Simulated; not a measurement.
# P (fcc type): a single-point run

Wanted: a converged single-point run for P (fcc type), and a check of what comes out.

Program: an electronic-structure code. Level of theory: DFT, LDA, all-electron PAW with datasets made for the crystal, scalar-relativistic. These are calculated values, not measurements.

### 1 The system as given

Symmetry: Fm-3m, No. 225, cubic system. The conventional cell has a = 3.812 Å, b = 3.812 Å, c = 3.812 Å, α = 90.00°, β = 90.00°, γ = 90.00°. P (site symmetry m-3m) has 12 P at 2.70 Å in its first shell of neighbours.

Structure file:

```cif
data_structure
_symmetry_space_group_name_H-M 'Fm-3m'
_symmetry_Int_Tables_number 225
_cell_length_a 3.8121
_cell_length_b 3.8121
_cell_length_c 3.8121
_cell_angle_alpha 90.000
_cell_angle_beta 90.000
_cell_angle_gamma 90.000
_cell_volume 55.40
loop_
_atom_site_label
_atom_site_type_symbol
_atom_site_symmetry_multiplicity
_atom_site_Wyckoff_symbol
_atom_site_fract_x
_atom_site_fract_y
_atom_site_fract_z
_atom_site_occupancy
P1 P 4 a 0.00000 0.00000 0.00000 1
```

### 2 The calculation

The input, input.yaml:

```yaml
crystal:
  lattice:
    - [0.0, 1.9060334215, 1.9060334215]
    - [1.9060334215, 0.0, 1.9060334215]
    - [1.9060334215, 1.9060334215, 0.0]
  atoms:
    - { symbol: Xx, position: [0.0, 0.0, 0.0] }
kpoints:
  mp_grid: { grid: [17, 17, 17] }
scf:
  occupations: { method: fermi_dirac, width: 0.1 }
  max_iter: 80
hamiltonian:
  xc: lda
  pseudopotentials: { kind: all_electron, datasets: crystal }
output:
  forces: true
  stress: true
  eigenvalues: true
```

On the command line:

```bash
> dft run input.yaml --threads 1 --pin off --max-ram 2048MiB --backend cpu --events-out ev --progress --plain --runs-dir out
```

What it wrote:

```text
Error: YAML parse error: error: line 7 column 17: `Xx` is not an element symbol (H … Og, case-exact)
 --> <input>:7:17
  |
5 |     - [1.9060334215, 1.9060334215, 0.0]
6 |   atoms:
7 |     - { symbol: Xx, position: [0.0, 0.0, 0.0] }
  |                 ^ `Xx` is not an element symbol (H … Og, case-exact)
8 | kpoints:
9 |   mp_grid: { grid: [17, 17, 17] }
  |
```

It took 0.03 s on 1 thread of Intel Xeon Platinum 8259CL at 2.50GHz (Skylake/Cascade Lake), shared host; peak memory 0.028 GiB.

### 3 What went wrong

Nothing was computed: the input was turned down at the start. Its message: «line 7 column 17: `Xx` is not an element symbol (H … Og, case-exact)»

One of the atoms is labelled with something that isn't a chemical symbol in the accepted spelling.

Fix: write the element's symbol correctly.

### 4 The mended run

Other changes include scf.max_iter.

Edit input.yaml of step 2 so:

```diff
@@ -6,3 +6,3 @@
   atoms:
-    - { symbol: Xx, position: [0.0, 0.0, 0.0] }
+    - { symbol: P, position: [0.0, 0.0, 0.0] }
 kpoints:
@@ -11,3 +11,2 @@
   occupations: { method: fermi_dirac, width: 0.1 }
-  max_iter: 80
 hamiltonian:
```

On the command line:

```bash
> dft run input.yaml --threads 1 --pin off --max-ram 2048MiB --backend cpu --events-out ev --progress --plain --runs-dir out
```

From the output:

```text
[...]
Basis set: ecut = 220 eV, 113 PW (Γ)
[...]
k-points: 165 of 4913
[...]
SCF iter   1: F=—  HF=-9278.608508 eV  |F-HF|=—  |Δ(HF+E_count)|=         —  Δρ=1.33e-2  dr2=1.00e-2  ethr=1.51e-4  ⟨swp⟩=4.3  Hψ=8101  notcnv=0
preconditioner: auto → none  [metal: Δε(μ)=0.046 eV  Ē_g=16.040 eV  σ=0.100 eV  W_gap=0.11  n_scr=0 (ndim 8)  ℏωp=22.3 eV  f_vac=0.000  D(μ)=0.60/eV (n_scr^D=0)]
SCF iter   2: F=—  HF=-9278.619179 eV  |F-HF|=—  |Δ(HF+E_count)|=   1.07e-2  Δρ=6.34e-3  dr2=2.06e-3  ethr=1.51e-4  ⟨swp⟩=2.2  Hψ=1881  notcnv=0  defer=1
[...]
SCF iter   5: F=—  HF=-9278.625634 eV  |F-HF|=—  |Δ(HF+E_count)|=   3.46e-5  Δρ=1.55e-5  dr2=1.32e-8  ethr=1.46e-8  ⟨swp⟩=3.0  Hψ=2031  notcnv=0
SCF iter   6: F=-9278.625633 eV  HF=-9278.625633 eV  |F-HF|=3.19e-9  |Δ(HF+E_count)|=   1.95e-7  Δρ=1.92e-6  dr2=5.14e-10  ethr=2.65e-10  ⟨swp⟩=3.0  Hψ=2027  notcnv=0
[...]
SCF converged after 6 iterations
Free energy (F): -9278.625633 eV
[...]
E sigma→0 (E₀):  -9278.615889 eV
[...]
Fermi energy:    13.203831 eV
[...]
  P = ⅓ Tr σ = 0.0295 GPa (0.295 kbar)
[...]
```

Wall time 4.1 s (1 thread of Intel Xeon Platinum 8259CL at 2.50GHz (Skylake/Cascade Lake), shared host); peak memory 0.32 GiB.

### 5 What came out

| quantity | value |
| --- | --- |
| first try | refused |
| cause | no such element symbol |
| second try | converged, 6 SCF cycles |
| total energy | -9278.6256 eV |
| pressure | 0.03 GPa |
| gap on the mesh | none (metal on this mesh) |
| largest force | 0.000 eV/Å |

The mended input goes through in 6 SCF cycles.
